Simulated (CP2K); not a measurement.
# MP2/6-31G(d) (spherical functions) run of C6H6O (SMILES C=Cc1ccco1)

What is the energy change on altering one bond length of C6H6O at MP2/6-31G* (spherical functions)? 

The results are computed with CP2K 2026.2.

## (1) Starting point

C6H6O: 13 atoms, total charge 0, spin state singlet. SMILES: `C=Cc1ccco1`. The coordinates come from a PBE0-D4/def2-TZVP relaxation. This is one conformer, not always the lowest.

Bond lengths: C1–C2 1.332 Å, C2–C3 1.437 Å, C3–C4 1.364 Å, C4–C5 1.422 Å, C5–C6 1.354 Å, C3–O7 1.358 Å, C6–O7 1.349 Å, C1–H8 1.083 Å, C1–H9 1.082 Å, C2–H10 1.086 Å, C4–H11 1.078 Å, C5–H12 1.078 Å, C6–H13 1.077 Å. Some angles: C1–C2–C3 125.7°, C2–C3–C4 131.7°, C2–C3–O7 118.9°, C4–C3–O7 109.4°, C3–C4–C5 106.6°, C4–C5–C6 105.8°, C5–C6–O7 110.7°, C3–O7–C6 107.4°, C1–C2–H10 120.0°, C3–C2–H10 114.3°.

## (2) The energy at MP2/6-31G(d) (spherical functions)

Input file molecule.xyz:

```xyz
13

C      1.598400     0.733400     1.772100
C      1.254100    -0.233100     0.921900
C      0.143000    -0.191300     0.011000
C     -0.316800    -1.095400    -0.901000
C     -1.454700    -0.508100    -1.518200
C     -1.603500     0.706800    -0.938200
O     -0.645400     0.913600    -0.011500
H      1.036900     1.657700     1.835900
H      2.453300     0.619900     2.426000
H      1.834100    -1.149900     0.878500
H      0.113200    -2.064000    -1.101100
H     -2.078900    -0.930600    -2.289000
H     -2.313300     1.506300    -1.071600
```

Input file job.inp:

```
&FORCE_EVAL
  METHOD QUICKSTEP
  &DFT
    BASIS_SET_FILE_NAME ./6_31gs.basis
    POTENTIAL_FILE_NAME POTENTIAL
    CHARGE 0
    MULTIPLICITY 1
    &QS
      METHOD GAPW
      EPS_DEFAULT 1.0E-10
    &END QS
    &MGRID
      CUTOFF 280
      REL_CUTOFF 50
      NGRIDS 4
    &END MGRID
    # no periodic images
    &POISSON
      PERIODIC NONE
      POISSON_SOLVER MULTIPOLE
    &END POISSON
    # SCF settings
    &SCF
      SCF_GUESS ATOMIC
      EPS_SCF 1.0E-07
      MAX_SCF 150
      ADDED_MOS 10
      &DIAGONALIZATION
        ALGORITHM STANDARD
      &END DIAGONALIZATION
      &MIXING
        METHOD DIRECT_P_MIXING
        ALPHA 0.4
      &END MIXING
    &END SCF
    &XC
      &XC_FUNCTIONAL NONE
      &END XC_FUNCTIONAL
      &HF
        FRACTION 1
        &SCREENING
          EPS_SCHWARZ 1.0E-10
          SCREEN_ON_INITIAL_P F
        &END SCREENING
        &INTERACTION_POTENTIAL
          POTENTIAL_TYPE COULOMB
        &END INTERACTION_POTENTIAL
        &MEMORY
          MAX_MEMORY 1050
        &END MEMORY
      &END HF
      &WF_CORRELATION
        &MP2
          METHOD DIRECT_CANONICAL
        &END MP2
        MEMORY 900
      &END WF_CORRELATION
    &END XC
    # extra output
    &PRINT
      &MOMENTS
        PERIODIC F
        REFERENCE COM
        MAX_MOMENT 1
      &END MOMENTS
      &MO ON
        ENERGIES T
        OCCUPATION_NUMBERS T
        NDIGITS 6
        &EACH
          QS_SCF 0
        &END EACH
        ADD_LAST NUMERIC
      &END MO
      &LOWDIN ON
      &END LOWDIN
      &HIRSHFELD OFF
      &END HIRSHFELD
    &END PRINT
  &END DFT
  &SUBSYS
    # vacuum box
    &CELL
      ABC [angstrom] 11.8 10.7 11.7
      PERIODIC NONE
    &END CELL
    &TOPOLOGY
      COORD_FILE_NAME molecule.xyz
      COORD_FILE_FORMAT XYZ
      &CENTER_COORDINATES
      &END CENTER_COORDINATES
    &END TOPOLOGY
    &KIND C
      BASIS_SET 6-31Gs
      POTENTIAL ALL
      LEBEDEV_GRID 194
      RADIAL_GRID 100
    &END KIND
    &KIND O
      BASIS_SET 6-31Gs
      POTENTIAL ALL
      LEBEDEV_GRID 194
      RADIAL_GRID 100
    &END KIND
    &KIND H
      BASIS_SET 6-31Gs
      POTENTIAL ALL
      LEBEDEV_GRID 194
      RADIAL_GRID 100
    &END KIND
  &END SUBSYS
&END FORCE_EVAL

&GLOBAL
  PROJECT_NAME job
  RUN_TYPE ENERGY
  PRINT_LEVEL MEDIUM
&END GLOBAL
```

On the command line:

```sh
$ OMP_NUM_THREADS=1 cp2k.psmp -i job.inp -o job.out
```

What it wrote:

```text
CP2K| version string:                                       CP2K version 2026.2
[...]
 GLOBAL| Method name                                                        CP2K
[...]
 GLOBAL| Run type                                                         ENERGY
[...]
 DFT| Spin restricted Kohn-Sham (RKS) calculation                            RKS
 DFT| Multiplicity                                                             1
[...]
 DFT| Charge                                                                   0
[...]
 QS| Method:                                                                GAPW
[...]
 QS| Density cutoff [a.u.]:                                                140.0
[...]
 QS| Relative density cutoff [a.u.]:                                        25.0
[...]
                             - Atoms:                                         13
[...]
                             - Spherical basis functions:                    110
[...]
 Number of electrons:                                                         50
[...]
     1 P_Mix/Diag. 0.40E+00    5.5     0.50027564      -308.5647043627 -3.09E+02
[...]
    19 DIIS/Diag.  0.14E-06    0.7     0.00000004      -305.5107509654 -5.68E-13
  *** SCF run converged in    19 steps ***
[...]
  Overlap energy of the core charge distribution:               0.00001810750798
  Self energy of the core charge distribution:               -256.04944369539214
  Core Hamiltonian energy:                                    -47.61769003339030
  Hartree energy:                                              95.79011262816809
  Exchange-correlation energy:                                  0.00000000000000
  Hartree-Fock Exchange energy:                               -41.51700473365749
[...]
                     Mulliken Population Analysis
 #  Atom  Element  Kind  Atomic population                           Net charge
       1     C        1          6.406030                             -0.406030
       2     C        1          6.184701                             -0.184701
       3     C        1          5.611205                              0.388795
       4     C        1          6.275042                             -0.275042
       5     C        1          6.282536                             -0.282536
       6     C        1          5.870711                              0.129289
       7     O        2          8.621890                             -0.621890
       8     H        3          0.795196                              0.204804
       9     H        3          0.813257                              0.186743
      10     H        3          0.796175                              0.203825
      11     H        3          0.783417                              0.216583
      12     H        3          0.783541                              0.216459
[...]
  Dipole moment [Debye]
    X= -0.1644361E+00 Y= -0.5836346E+00 Z= -0.4732286E+00  Total=      0.7691644
[...]
 ENERGY| Total FORCE_EVAL ( QS ) energy [hartree]           -306.454048411863425
[...]
```

It took 28 s on 1 thread of Arm Neoverse V1, shared host; peak memory 0.76 GiB.

## (3) The distorted shape, same level

Input file molecule.xyz:

```xyz
13

C      1.953290     0.333661     1.838798
C      1.608990    -0.632839     0.988598
C      0.497890    -0.591039     0.077698
C      0.038090    -1.495139    -0.834302
C     -1.099810    -0.907839    -1.451502
C     -1.248610     0.307061    -0.871502
O     -0.290510     0.513861     0.055198
H      1.391790     1.257961     1.902598
H      2.808190     0.220161     2.492698
H      2.188990    -1.549639     0.945198
H      0.468090    -2.463739    -1.034402
H     -1.724010    -1.330339    -2.222302
H     -2.313300     1.506300    -1.071600
```

Input file calc.inp:

```
&GLOBAL
    PROJECT_NAME calc
    RUN_TYPE ENERGY
    PRINT_LEVEL MEDIUM
&END GLOBAL

&FORCE_EVAL
    METHOD QUICKSTEP
    &DFT
        BASIS_SET_FILE_NAME ./6_31gs.basis
        POTENTIAL_FILE_NAME POTENTIAL
        CHARGE 0
        MULTIPLICITY 1
        &QS
            METHOD GAPW
            EPS_DEFAULT 1.0E-10
        &END QS
        &MGRID
            CUTOFF 280
            REL_CUTOFF 50
            NGRIDS 4
        &END MGRID
        &POISSON
            PERIODIC NONE
            POISSON_SOLVER MULTIPOLE
        &END POISSON
        &SCF
            SCF_GUESS ATOMIC
            EPS_SCF 1.0E-07
            MAX_SCF 150
            ADDED_MOS 5
            &DIAGONALIZATION
                ALGORITHM STANDARD
            &END DIAGONALIZATION
            &MIXING
                METHOD DIRECT_P_MIXING
                ALPHA 0.4
            &END MIXING
        &END SCF
        &XC
            &XC_FUNCTIONAL NONE
            &END XC_FUNCTIONAL
            # exact exchange
            &HF
                FRACTION 1
                &SCREENING
                    EPS_SCHWARZ 1.0E-10
                    SCREEN_ON_INITIAL_P F
                &END SCREENING
                &INTERACTION_POTENTIAL
                    POTENTIAL_TYPE COULOMB
                &END INTERACTION_POTENTIAL
                &MEMORY
                    MAX_MEMORY 1050
                &END MEMORY
            &END HF
            # correlation from orbitals
            &WF_CORRELATION
                &MP2
                    METHOD DIRECT_CANONICAL
                &END MP2
                MEMORY 900
            &END WF_CORRELATION
        &END XC
        &PRINT
            &MOMENTS
                PERIODIC F
                REFERENCE COM
                MAX_MOMENT 1
            &END MOMENTS
            &MO ON
                ENERGIES T
                OCCUPATION_NUMBERS T
                NDIGITS 6
                &EACH
                    QS_SCF 0
                &END EACH
                ADD_LAST NUMERIC
            &END MO
            &LOWDIN ON
            &END LOWDIN
            &HIRSHFELD OFF
            &END HIRSHFELD
        &END PRINT
    &END DFT
    # atoms, cell and kinds
    &SUBSYS
        # vacuum box
        &CELL
            ABC [angstrom] 12.1 11 11.7
            PERIODIC NONE
        &END CELL
        &TOPOLOGY
            COORD_FILE_NAME molecule.xyz
            COORD_FILE_FORMAT XYZ
            &CENTER_COORDINATES
            &END CENTER_COORDINATES
        &END TOPOLOGY
        &KIND C
            BASIS_SET 6-31Gs
            POTENTIAL ALL
            LEBEDEV_GRID 194
            RADIAL_GRID 100
        &END KIND
        &KIND O
            BASIS_SET 6-31Gs
            POTENTIAL ALL
            LEBEDEV_GRID 194
            RADIAL_GRID 100
        &END KIND
        &KIND H
            BASIS_SET 6-31Gs
            POTENTIAL ALL
            LEBEDEV_GRID 194
            RADIAL_GRID 100
        &END KIND
    &END SUBSYS
&END FORCE_EVAL
```

On the command line:

```sh
$ OMP_NUM_THREADS=1 cp2k.psmp -i calc.inp > calc.out 2>&1
```

What it wrote, cut to the lines that bear on the results:

```text
CP2K| version string:                                       CP2K version 2026.2
[...]
 GLOBAL| Method name                                                        CP2K
[...]
 GLOBAL| Run type                                                         ENERGY
[...]
 DFT| Spin restricted Kohn-Sham (RKS) calculation                            RKS
 DFT| Multiplicity                                                             1
[...]
 DFT| Charge                                                                   0
[...]
 QS| Method:                                                                GAPW
[...]
 QS| Density cutoff [a.u.]:                                                140.0
[...]
 QS| Relative density cutoff [a.u.]:                                        25.0
[...]
                             - Atoms:                                         13
[...]
                             - Spherical basis functions:                    110
[...]
 Number of electrons:                                                         50
[...]
     1 P_Mix/Diag. 0.40E+00    5.6     0.49220384      -308.2735219261 -3.08E+02
[...]
    22 DIIS/Diag.  0.18E-06    0.7     0.00000010      -305.4151470079 -5.68E-13
  *** SCF run converged in    22 steps ***
[...]
  Overlap energy of the core charge distribution:               0.00001689425688
  Self energy of the core charge distribution:               -256.04944369539214
  Core Hamiltonian energy:                                    -47.98833408533054
  Hartree energy:                                              96.13242584222714
  Exchange-correlation energy:                                  0.00000000000000
  Hartree-Fock Exchange energy:                               -41.34989023100162
[...]
                     Mulliken Population Analysis
 #  Atom  Element  Kind  Atomic population                           Net charge
       1     C        1          6.404837                             -0.404837
       2     C        1          6.183358                             -0.183358
       3     C        1          5.611463                              0.388537
       4     C        1          6.274631                             -0.274631
[...]
  Dipole moment [Debye]
    X=  0.7531761E-01 Y= -0.7793381E+00 Z= -0.3854734E+00  Total=      0.8727144
[...]
 ENERGY| Total FORCE_EVAL ( QS ) energy [hartree]           -306.371424298231034
[...]
```

Run time: 32 s. Hardware: 1 thread of Arm Neoverse V1, shared host; peak memory 0.83 GiB.

## (4) Results

Level: MP2/6-31G* (spherical functions).

| quantity | value |
| --- | --- |
| first shape: total energy | -306.45405 Eh |
| first shape: dipole moment (of the density that the program reports) | 0.77 D |
| first shape: HOMO energy (Hartree–Fock orbitals) | -7.74 eV |
| first shape: LUMO energy (Hartree–Fock orbitals) | 3.25 eV |
| first shape: HOMO–LUMO gap (Hartree–Fock orbitals) | 10.99 eV |
| first shape: correlation energy | -943.3 mEh |
| distorted shape: total energy | -306.37142 Eh |
| distorted shape: dipole moment (of the density that the program reports) | 0.87 D |
| distorted shape: HOMO energy (Hartree–Fock orbitals) | -7.84 eV |
| distorted shape: LUMO energy (Hartree–Fock orbitals) | 3.18 eV |
| distorted shape: HOMO–LUMO gap (Hartree–Fock orbitals) | 11.03 eV |
| distorted shape: correlation energy | -956.3 mEh |
| energy change with the C6–H13 bond stretched from 1.077 to 1.616 Å | 2.248 eV |

What this shows: With the C6–H13 bond stretched from 1.077 to 1.616 Å the energy rises by 2.25 eV (52 kcal/mol). The first shape isn't relaxed at this level, so the change isn't measured from a minimum.
